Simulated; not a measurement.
# HgH3: one candidate of a structure search, part 3 of 3

The task: take a trial cell of HgH3 to zero force and stress.

DFT PBE, scalar-relativistic, plane waves, PAW. The steps go on from the part before.

## Step 5: Final relaxation

The end of the coarse run is made exact in the group found at a tolerance of 0.06 Å and reduced to its primitive cell.

input.yaml

```yaml
crystal:
  lattice:
    - [3.4331910405, 0.0, 0.0]
    - [0.0, 3.4331910405, 0.0]
    - [0.0, 0.0, 3.049714176]
  atoms:
    - { symbol: Hg, position: [0.0, 0.0, 0.0] }
    - { symbol: H, position: [0.5, 0.5, 0.0] }
    - { symbol: H, position: [0.0, 0.5, 0.5] }
    - { symbol: H, position: [0.5, 0.0, 0.5] }
basis:
  ecutwfc: 420
kpoints:
  mp_grid: { grid: [14, 14, 16] }
hamiltonian:
  xc: pbe
scf:
  occupations: { method: gaussian, width: 0.1 }
output:
  forces: true
  stress: true
  eigenvalues: true
relax:
  adjacent_minimum: "off"
  f_tol: 0.01
  max_steps: 80
  cell: { stress_tol: 0.05 }
```

Run with:

```sh
$ dft run input.yaml --threads 1 --pin off --max-ram 2560MiB --backend cpu --events-out ev --progress --plain --runs-dir out
```

What it wrote:

```text
Warning: RAYON_NUM_THREADS=1 ignored (pool sized by the plan → 1); use --threads N
Engine: dft, x86_64-unknown-linux-gnu
Pseudopotentials: kind: paw
Pseudopotential: Hg, paw, valence charge 20, recommended cutoff 420 eV (normal), Hg.paw
Pseudopotential: H, paw, valence charge 1, recommended cutoff 420 eV (normal), H.paw
Functional definition: PBE
  parameter kappa = 0.804
  parameter beta = 0.06672455060314922
  exchange = pbe_x(kappa = kappa, mu = beta*pi^2/3)
  correlation = pbe_c(beta = beta)
Crystal: 4 atoms, lattice volume = 35.946 Å³
Basis set: ecut = 420 eV, 695 PW (Γ), exchange–correlation on 48×48×48 points (8 copies of the dense FFT grid, shifted against one another)
Bands: 16, of which v1, the nominal top of the filled ones, is band 12 counted from 1 (11 counted from 0)
Symmetry: 16 space group operations
Space group: P4/mmm (ITA 123), of the structure as read, at distance tolerance 3.3e-5 Å
k-points: 324 of 3136
Non-local potential: Hg, projectors of the file, l = 0: 3, l = 1: 2, l = 2: 2, l = 3: 1
Non-local potential: H, projectors of the file, l = 0: 2, l = 1: 1
PAW form: soft (Blöchl's): semilocal exchange-correlation on the pseudo side does not see the compensation charge
PAW one-centre angular grid: Hg, 590 points (default); XC on 64 Gauss nodes
PAW one-centre angular grid: H, 110 points (default); XC on 64 Gauss nodes
Initial density: superposition of atomic densities (neutral atoms: chi_scale 0, normalization atom), corrected by the library's trained network
Initial wavefunctions: pseudopotential atomic-orbital guess
Functional: x = pbe(κ = 0.804, μ = 0.2195149727645171), c = pbe(β = 0.06672455060314922)
SCF iter   1: F=—  HF=-13856.348030 eV  |F-HF|=—  |Δ(HF+E_count)|=         —  Δρ=2.99e-3  dr2=1.79e-3  ethr=1.77e-3  ⟨swp⟩=4.9  Hψ=23266  notcnv=0
preconditioner: auto → none  [metal: Δε(μ)=0.006 eV  Ē_g=12.033 eV  σ=0.100 eV  W_gap=0.03  n_scr=6 (ndim 8)  ℏωp=24.0 eV  f_vac=0.000  D(μ)=1.94/eV (n_scr^D=18)  sad-step TF]
SCF iter   2: F=—  HF=-13856.349673 eV  |F-HF|=—  |Δ(HF+E_count)|=   1.64e-3  Δρ=1.86e-3  dr2=8.56e-4  ethr=7.79e-6  ⟨swp⟩=2.3  Hψ=9294  notcnv=0
SCF iter   3: F=—  HF=-13856.349969 eV  |F-HF|=—  |Δ(HF+E_count)|=   2.96e-4  Δρ=5.24e-4  dr2=9.31e-5  ethr=3.72e-6  ⟨swp⟩=2.1  Hψ=7396  notcnv=0
SCF iter   4: F=—  HF=-13856.349957 eV  |F-HF|=—  |Δ(HF+E_count)|=   1.20e-5  Δρ=1.42e-4  dr2=4.65e-6  ethr=4.05e-7  ⟨swp⟩=2.3  Hψ=7857  notcnv=0
SCF iter   5: F=—  HF=-13856.349959 eV  |F-HF|=—  |Δ(HF+E_count)|=   2.13e-6  Δρ=2.61e-5  dr2=1.72e-7  ethr=2.02e-8  ⟨swp⟩=2.4  Hψ=7318  notcnv=0
SCF iter   6: F=-13856.349959 eV  HF=-13856.349959 eV  |F-HF|=2.24e-10  |Δ(HF+E_count)|=   6.73e-9  Δρ=3.23e-6  dr2=3.05e-9  ethr=4.35e-10  ⟨swp⟩=5.1  Hψ=18966  notcnv=0
SCF 1 converged in 6 iterations: F = -13856.349959 eV  dr2 = 3.05e-9
relax step   1: F+E_penalty+E_count = -13856.34995872 eV  Δ(F+E_penalty+E_count) = +0.000e0 eV  max|allowed force component| = 8.382e-31 eV/Å  Δτ_max = 0.0000 Å  P = -0.044 GPa  Ω = 35.946 Å³  (6 SCF iters, dr2 threshold 1.00e-7 eV, accepted)
Crystal: 4 atoms, lattice volume = 35.886 Å³
Initial density: handed on by an earlier stage of this run
Initial wavefunctions: those handed on with the density
iter 1 solved again at ethr=3.55e-7 eV; its pass at ethr=3.10e-3 eV (dr2=8.17e-5 eV) is discarded
SCF iter   1: F=—  HF=-13856.350273 eV  |F-HF|=—  |Δ(HF+E_count)|=         —  Δρ=1.55e-4  dr2=6.86e-6  ethr=3.55e-7  ⟨swp⟩=2.2  Hψ=29994  notcnv=0
preconditioner: auto → none  [metal: Δε(μ)=0.004 eV  Ē_g=12.028 eV  σ=0.100 eV  W_gap=0.02  n_scr=6 (ndim 8)  ℏωp=24.0 eV  f_vac=0.000  D(μ)=1.95/eV (n_scr^D=18)]
SCF iter   2: F=—  HF=-13856.350273 eV  |F-HF|=—  |Δ(HF+E_count)|=   3.56e-7  Δρ=7.64e-5  dr2=1.48e-6  ethr=2.98e-8  ⟨swp⟩=1.9  Hψ=6836  notcnv=0
iter 3 did not close the SCF: its close was put off for the readings that it lacked (scf_convergence_deferred on its scf_iter line)
SCF iter   3: F=-13856.350273 eV  HF=-13856.350273 eV  |F-HF|=1.06e-8  |Δ(HF+E_count)|=   4.10e-8  Δρ=1.28e-5  dr2=3.06e-8  ethr=6.45e-9  ⟨swp⟩=1.9  Hψ=6154  notcnv=0
iter 4 did not close the SCF: its close was put off for the readings that it lacked (scf_convergence_deferred on its scf_iter line)
SCF iter   4: F=-13856.350273 eV  HF=-13856.350273 eV  |F-HF|=1.44e-9  |Δ(HF+E_count)|=   1.80e-8  Δρ=4.40e-6  dr2=3.66e-9  ethr=1.33e-10  ⟨swp⟩=2.0  Hψ=7849  notcnv=0
iter 5 did not close the SCF: its close was put off for the readings that it lacked (scf_convergence_deferred on its scf_iter line)
SCF iter   5: F=-13856.350273 eV  HF=-13856.350273 eV  |F-HF|=2.55e-11  |Δ(HF+E_count)|=   2.71e-9  Δρ=8.15e-7  dr2=1.25e-10  ethr=1.59e-11  ⟨swp⟩=2.0  Hψ=7550  notcnv=0
SCF iter   6: F=-13856.350273 eV  HF=-13856.350273 eV  |F-HF|=5.46e-12  |Δ(HF+E_count)|=  5.82e-11  Δρ=1.91e-7  dr2=4.56e-12  ethr=1.00e-12  ⟨swp⟩=1.0  Hψ=11865  notcnv=0
SCF 2 converged in 6 iterations: F = -13856.350273 eV  dr2 = 4.56e-12
relax step   2: F+E_penalty+E_count = -13856.35027329 eV  Δ(F+E_penalty+E_count) = -3.146e-4 eV  max|allowed force component| = 1.402e-30 eV/Å  Δτ_max = 0.0000 Å  P = +0.084 GPa  Ω = 35.886 Å³  energy of the carried Pulay correction = +6.368e-5 eV  (6 SCF iters, dr2 threshold 9.82e-8 eV, accepted)
Crystal: 4 atoms, lattice volume = 36.014 Å³
Basis set: ecut = 420 eV, 719 PW (Γ), exchange–correlation on 48×48×48 points (8 copies of the dense FFT grid, shifted against one another)
iter 1 solved again at ethr=2.49e-6 eV; its pass at ethr=3.10e-3 eV (dr2=5.73e-4 eV) is discarded
SCF iter   1: F=—  HF=-13856.350749 eV  |F-HF|=—  |Δ(HF+E_count)|=         —  Δρ=1.21e-3  dr2=6.23e-4  ethr=2.49e-6  ⟨swp⟩=2.5  Hψ=33938  notcnv=0
preconditioner: auto → none  [metal: Δε(μ)=0.014 eV  Ē_g=11.981 eV  σ=0.100 eV  W_gap=0.08  n_scr=6 (ndim 8)  ℏωp=24.0 eV  f_vac=0.000  D(μ)=2.00/eV (n_scr^D=18)]
SCF iter   2: F=—  HF=-13856.350592 eV  |F-HF|=—  |Δ(HF+E_count)|=   1.57e-4  Δρ=4.35e-4  dr2=4.89e-5  ethr=2.49e-6  ⟨swp⟩=2.4  Hψ=7224  notcnv=0
SCF iter   3: F=—  HF=-13856.350586 eV  |F-HF|=—  |Δ(HF+E_count)|=   5.22e-6  Δρ=1.35e-4  dr2=4.20e-6  ethr=2.13e-7  ⟨swp⟩=1.8  Hψ=7609  notcnv=0
SCF iter   4: F=—  HF=-13856.350587 eV  |F-HF|=—  |Δ(HF+E_count)|=   5.07e-7  Δρ=3.20e-5  dr2=1.89e-7  ethr=1.83e-8  ⟨swp⟩=2.0  Hψ=6764  notcnv=0
iter 5 did not close the SCF: its close was put off for the readings that it lacked (scf_convergence_deferred on its scf_iter line)
SCF iter   5: F=-13856.350587 eV  HF=-13856.350587 eV  |F-HF|=2.15e-9  |Δ(HF+E_count)|=   1.45e-7  Δρ=5.47e-6  dr2=5.44e-9  ethr=8.20e-10  ⟨swp⟩=2.2  Hψ=7042  notcnv=0
SCF iter   6: F=-13856.350587 eV  HF=-13856.350587 eV  |F-HF|=1.35e-10  |Δ(HF+E_count)|=   3.21e-9  Δρ=9.89e-7  dr2=1.18e-10  ethr=2.36e-11  ⟨swp⟩=1.5  Hψ=13609  notcnv=0
SCF 3 converged in 6 iterations: F = -13856.350587 eV  dr2 = 1.18e-10
relax step   3: F+E_penalty+E_count = -13856.35058700 eV  Δ(F+E_penalty+E_count) = -3.137e-4 eV  max|allowed force component| = 2.219e-31 eV/Å  Δτ_max = 0.0000 Å  P = -0.140 GPa  Ω = 36.014 Å³  energy of the carried Pulay correction = -5.861e-5 eV  (6 SCF iters, dr2 threshold 1.83e-7 eV, accepted)
Crystal: 4 atoms, lattice volume = 35.930 Å³
iter 1 solved again at ethr=4.87e-8 eV; its pass at ethr=3.10e-3 eV (dr2=1.12e-5 eV) is discarded
SCF iter   1: F=—  HF=-13856.350704 eV  |F-HF|=—  |Δ(HF+E_count)|=         —  Δρ=1.84e-4  dr2=1.55e-5  ethr=4.87e-8  ⟨swp⟩=2.1  Hψ=29639  notcnv=0
preconditioner: auto → none  [metal: Δε(μ)=0.003 eV  Ē_g=11.983 eV  σ=0.100 eV  W_gap=0.02  n_scr=6 (ndim 8)  ℏωp=24.0 eV  f_vac=0.000  D(μ)=2.02/eV (n_scr^D=18)]
SCF iter   2: F=—  HF=-13856.350702 eV  |F-HF|=—  |Δ(HF+E_count)|=   2.26e-6  Δρ=5.82e-5  dr2=9.28e-7  ethr=4.87e-8  ⟨swp⟩=2.0  Hψ=7106  notcnv=0
SCF iter   3: F=—  HF=-13856.350702 eV  |F-HF|=—  |Δ(HF+E_count)|=   1.96e-7  Δρ=2.12e-5  dr2=1.15e-7  ethr=4.03e-9  ⟨swp⟩=1.3  Hψ=6356  notcnv=0
iter 4 did not close the SCF: its close was put off for the readings that it lacked (scf_convergence_deferred on its scf_iter line)
SCF iter   4: F=-13856.350702 eV  HF=-13856.350702 eV  |F-HF|=5.77e-10  |Δ(HF+E_count)|=   6.17e-9  Δρ=4.24e-6  dr2=4.31e-9  ethr=4.99e-10  ⟨swp⟩=1.1  Hψ=5208  notcnv=0
iter 5 did not close the SCF: its close was put off for the readings that it lacked (scf_convergence_deferred on its scf_iter line)
SCF iter   5: F=-13856.350702 eV  HF=-13856.350702 eV  |F-HF|=2.73e-11  |Δ(HF+E_count)|=  8.24e-10  Δρ=3.34e-7  dr2=1.83e-11  ethr=1.87e-11  ⟨swp⟩=1.4  Hψ=6165  notcnv=0
SCF iter   6: F=-13856.350702 eV  HF=-13856.350702 eV  |F-HF|=0.00e0  |Δ(HF+E_count)|=  2.73e-11  Δρ=9.92e-8  dr2=1.54e-12  ethr=1.00e-12  ⟨swp⟩=1.0  Hψ=11674  notcnv=0
SCF 4 converged in 6 iterations: F = -13856.350702 eV  dr2 = 1.54e-12
relax step   4: F+E_penalty+E_count = -13856.35070194 eV  Δ(F+E_penalty+E_count) = -1.149e-4 eV  max|allowed force component| = 1.018e-30 eV/Å  Δτ_max = 0.0000 Å  P = +0.029 GPa  Ω = 35.930 Å³  energy of the carried Pulay correction = +2.734e-5 eV  (6 SCF iters, dr2 threshold 4.94e-8 eV, accepted)
Initial wavefunctions: pseudopotential atomic-orbital guess (no wavefunctions were taken with the density)
iter 1 solved again at ethr=1.67e-8 eV; its pass at ethr=3.10e-3 eV (dr2=3.85e-6 eV) is discarded
SCF iter   1: F=—  HF=-13856.350626 eV  |F-HF|=—  |Δ(HF+E_count)|=         —  Δρ=1.87e-4  dr2=3.92e-7  ethr=1.67e-8  ⟨swp⟩=3.0  Hψ=37421  notcnv=0
preconditioner: auto → none  [metal: Δε(μ)=0.003 eV  Ē_g=11.985 eV  σ=0.100 eV  W_gap=0.02  n_scr=6 (ndim 8)  ℏωp=24.0 eV  f_vac=0.000  D(μ)=2.02/eV (n_scr^D=18)]
SCF iter   2: F=—  HF=-13856.350705 eV  |F-HF|=—  |Δ(HF+E_count)|=   7.90e-5  Δρ=9.35e-5  dr2=9.61e-8  ethr=1.70e-9  ⟨swp⟩=2.0  Hψ=6382  notcnv=0
SCF iter   3: F=—  HF=-13856.350728 eV  |F-HF|=—  |Δ(HF+E_count)|=   2.33e-5  Δρ=1.79e-6  dr2=5.91e-10  ethr=4.18e-10  ⟨swp⟩=2.0  Hψ=7597  notcnv=0
SCF iter   4: F=—  HF=-13856.350728 eV  |F-HF|=—  |Δ(HF+E_count)|=   3.81e-9  Δρ=5.40e-7  dr2=5.85e-11  ethr=2.57e-12  ⟨swp⟩=2.2  Hψ=8070  notcnv=0
iter 5 did not close the SCF: its close was put off for the readings that it lacked (scf_convergence_deferred on its scf_iter line)
SCF iter   5: F=-13856.350728 eV  HF=-13856.350728 eV  |F-HF|=7.28e-12  |Δ(HF+E_count)|=  5.64e-11  Δρ=1.83e-7  dr2=8.27e-12  ethr=1.00e-12  ⟨swp⟩=1.0  Hψ=5184  notcnv=0
SCF iter   6: F=-13856.350728 eV  HF=-13856.350728 eV  |F-HF|=1.82e-12  |Δ(HF+E_count)|=  1.09e-11  Δρ=4.79e-8  dr2=6.21e-13  ethr=1.00e-12  ⟨swp⟩=2.0  Hψ=15364  notcnv=0
SCF 5 converged in 6 iterations: F = -13856.350728 eV  dr2 = 6.21e-13
relax step   5: F+E_penalty+E_count = -13856.35072818 eV  Δ(F+E_penalty+E_count) = -2.624e-5 eV  max|allowed force component| = 1.018e-30 eV/Å  Δτ_max = 0.0000 Å  P = +0.028 GPa  Ω = 35.930 Å³  stress off target by 3.97e-2 GPa  SCF on the basis re-selected at this cell (its energy is not comparable with the rows above)  (6 SCF iters)
basis re-selected at this cell: Δ(F+E_penalty+E_count) = -2.624e-5 eV, ΔP = -0.001 GPa vs the last step (what re-selecting the basis moved, of the pressure what is left beyond the Pulay correction that the steps carried, after the strain that the cell walked since its last selection, with what the two solves' SCF thresholds leave and, on support functions, any second-order correction that the steps lacked; it is no measure of the basis error at this ecutwfc). This SCF's stress stands 3.97e-2 GPa from its target on what of the cell is left free (relax.cell.stress_tol is 5.00e-2 GPa) and its largest allowed force component is 1.02e-30 eV/Å (relax.f_tol is 1.00e-2 eV/Å): within both
SCF converged after 6 iterations
Free energy (F): -13856.350728 eV
Harris-Foulkes:  -13856.350728 eV  (|F-HF|=1.82e-12)
Internal energy: -13856.340644 eV  (E = F + TS)
E sigma→0 (E₀):  -13856.345686 eV
Entropy (-TS):   -0.010084 eV (-2.521 meV/atom)
Fermi energy:    10.076369 eV
--- Per-component energies (eV) ---
  E_band       = -469.765585
  E_kinetic    = 637.662844
  E_local      = -3014.785707  (includes V_loc(G=0)·N_el)
  E_nonlocal   = 76.427444
  E_hartree    = 1282.895907
  E_xc         = -244.535581
  E_vxc        = -293.663465  (∫ρ·V_xc dr)
  E_paw        = -9944.940238  (= ΣΔE_a)
  E_vpaw       = -441.196924  (= ΣTr[D̂ρ^β])
  E_aug_tail   = -0.001627  (compensation charges beyond the density's cutoff)
  E_ewald      = -2649.063687
  E_smearing   = -0.010084  (= −TS)
  E_closure    = -0.000000  (closes the sum)
  Σ components = -13856.350728   (vs F -13856.350728, Δ=0.00e0)
--- Forces (eV/Å), atoms counted from 1 ---
  atom   1  Hg     0.00000000    -0.00000000     0.00000000
  atom   2  H      0.00000000     0.00000000    -0.00000000
  atom   3  H      0.00000000     0.00000000     0.00000000
  atom   4  H      0.00000000     0.00000000    -0.00000000
  max |Σ_I F_I| component: 1.06e-30 eV/Å
--- Stress (GPa, compression-positive) ---
        0.021611       0.000000      -0.000000
        0.000000       0.021611       0.000000
       -0.000000       0.000000       0.039695
  P = ⅓ Tr σ = 0.0276 GPa (0.276 kbar)
--- Band table (eV; the first three rows and the last of 324) ---
  k-point 0: bands = ["-104.9111", "-53.3874", "-53.3498", "-53.3498", "-0.5611", "2.0170", "2.0727", "3.5495", "3.6432", "3.6432", "11.4042", "11.8205", "15.3232", "15.3232", "15.7270", "17.7129"]
  k-point 1: bands = ["-104.9110", "-53.3885", "-53.3497", "-53.3497", "-0.4920", "2.0505", "2.0914", "3.5520", "3.6145", "3.6145", "11.3630", "11.6879", "15.0838", "15.4205", "15.4205", "18.5344"]
  k-point 2: bands = ["-104.9110", "-53.3918", "-53.3495", "-53.3495", "-0.2877", "2.1456", "2.1484", "3.5340", "3.5340", "3.5594", "11.2047", "11.2442", "14.2891", "15.7051", "15.7051", "19.9097"]
  k-point 323: bands = ["-104.9101", "-53.4163", "-53.3556", "-53.3556", "1.7552", "1.7552", "2.2733", "3.9102", "4.1358", "10.1054", "10.3345", "10.3345", "11.4467", "11.8783", "12.4768", "12.4768"]
--- Relaxed structure (4 steps of the walk, 4 accepted, 1 SCFs on fresh bases) ---
  F+E_penalty+E_count = -13856.35072818 eV   max|allowed force component| = 1.018e-30 eV/Å   (the final SCF, on the basis selected at the relaxed cell)
  cell:  # Å, volume = 35.9303 Å³
    - [3.398608518977717, 3.506104140630585e-34, 0.0]
    - [3.506104140630585e-34, 3.398608518977717, 0.0]
    - [0.0, 0.0, 3.1107056251540235]
  atoms:
    - { symbol: Hg, position: [1.1983691496756387e-36, -1.2326082682377997e-37, 0.0] }
    - { symbol: H, position: [0.49999999999999994, 0.49999999999999994, 0.0] }
    - { symbol: H, position: [1.52706468787238e-36, 0.49999999999999994, 0.5] }
    - { symbol: H, position: [0.49999999999999994, 2.6021730107242104e-37, 0.5] }
```

Run time: 30 s. Hardware: 1 thread of Intel Xeon Platinum 8488C (Sapphire Rapids), shared host; peak memory 0.59 GiB.

Step by step:

| step | E - E(step 1) (eV/cell) | largest force component (eV/Å) | pressure (GPa) | volume (Å³) |
| --- | --- | --- | --- | --- |
| 1 | 0.0000 | 0.0000 | -0.04 | 35.95 |
| 2 | -0.0003 | 0.0000 | 0.08 | 35.89 |
| 3 | -0.0006 | 0.0000 | -0.14 | 36.01 |
| 4 | -0.0007 | 0.0000 | 0.03 | 35.93 |
| 5 | -0.0008 | 0.0000 | 0.03 | 35.93 |

Step 1 is the start. Step 5 repeats the geometry before it on a plane-wave basis chosen anew for that cell, so its energy need not be comparable with the rows above.

|  | before | after | change |
| --- | --- | --- | --- |
| a (Å) | 3.433 | 3.399 | -1.0 % |
| b (Å) | 3.433 | 3.399 | -1.0 % |
| c (Å) | 3.050 | 3.111 | +2.0 % |
| volume (Å³/atom) | 8.99 | 8.98 | 0.0 % |
| shortest distance (Å) | 2.296 | 2.304 | +0.3 % |
| space group (0.01 Å) | P4/mmm | P4/mmm | same |

The run keeps the 16 symmetry operations of the start, so it could not have lowered the symmetry.

## Step 6: Results

What follows sums up all 3 parts. Changes of volume or cell count from the first structure of part 1.

| quantity | value |
| --- | --- |
| symmetry at the end (tolerance 0.05 Å) | space group P4/mmm (No. 123) |
| conventional cell | a = 3.399 Å, b = 3.399 Å, c = 3.111 Å, α = 90.00°, β = 90.00°, γ = 90.00° |
| volume | 8.98 Å³/atom |
| energy over the elements (uncorrected; H, N, O, F and Cl as molecules) | +1.18 eV/atom |
| gap on the mesh | none (metal) |

What this shows: The space group P4/mmm (No. 123) is kept, and the volume per atom shrinks by 38.8 % from the first guess. With a positive formation energy it can't be a ground state. No finished test with a distortion of lower symmetry is shown, so the end may be a saddle point. Spin-orbit coupling is left out for Hg.
